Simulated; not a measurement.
# InSiSb: the cost of one run

Program: an electronic-structure code. Level of theory: DFT PBE+D3(BJ), scalar-relativistic, plane waves, PAW. These are calculated values, not measurements.

9 further runs of the same task are left out: 9 set aside as unsound or not needed. Runs told in other sessions of the task aren't counted.

### Step 1. The starting structure

Symmetry: P3m1, No. 156, trigonal system. Conventional cell: a = 4.645 Å, b = 4.645 Å, c = 17.875 Å, α = 90.00°, β = 90.00°, γ = 120.00°. Around In (site symmetry 3m) lie 3 Sb at 2.79 Å. Sb (site symmetry 3m) has 3 In at 2.79 Å in its first shell of neighbours.

As a file:

```
CELL_PARAMETERS angstrom
4.64532 0.00000 0.00000
-2.32266 4.02297 0.00000
0.00000 0.00000 17.87456
ATOMIC_POSITIONS crystal
In 0.33333 0.66667 0.26711
Sb 0.66667 0.33333 0.22378
```

This is the clean substrate in the cell of the map, relaxed beforehand with the same method.

### Step 2. The grid

Atoms count from 1 in the order of the input.

Si is moved over the surface cell at a fixed height above a rigid substrate; the origin of the map has the adsorbate above In1; the height is held at 3.10 Å.

- position of Si3 along the first surface vector, from above In1: 9 values from 0.000 to 0.889, periodic
- position of Si3 along the second surface vector, from above In1: 9 values from 0.000 to 0.889, periodic

Nothing else is relaxed. Points are written as (first, second).

The two vectors of the plane (Å): (4.645, 0.000, 0.000); (-2.323, 4.023, 0.000).

### Step 3. Grid point (0/9, 0/9) of the map's two axes

A dipole layer in the vacuum cancels the field that periodic copies would set up if the slab's two faces differ.

Contents of input.yaml:

```yaml
crystal:
  lattice:
    - [4.6453220799, 0.0, 0.0]
    - [-2.32266104, 4.0229669299, 0.0]
    - [0.0, 0.0, 17.87455784]
  atoms:
    - { symbol: In, position: [0.3333333333, 0.6666666667, 0.2671147383] }
    - { symbol: Sb, position: [0.6666666667, 0.3333333333, 0.2237817593] }
    - { symbol: Si, position: [0.3333333333, 0.6666666667, 0.4405456018], spin: 2.0 }
basis:
  ecutwfc: 420
kpoints:
  mp_grid: { grid: [6, 6, 1] }
hamiltonian:
  xc: pbe
  pseudopotentials: { kind: paw, paw: { folder: soft_1 } }
  dispersion: d3bj
scf:
  occupations: { method: gaussian, width: 0.05 }
output:
  forces: true
  eigenvalues: true
  populations: true
magnetization:
  spin_polarized: true
efield:
  axis: 3
  dipole_correction: true
  ramp_width: 0.04
```

Run with:

```
dft run input.yaml --threads 1 --pin off --max-ram 3072MiB --backend cpu --events-out ev --progress --plain --runs-dir out
```

**Question.** How long does this run take on 1 thread of Arm Neoverse V1, shared host, and how much memory does it need?

About 20 s, with a peak of 0.48 GiB.
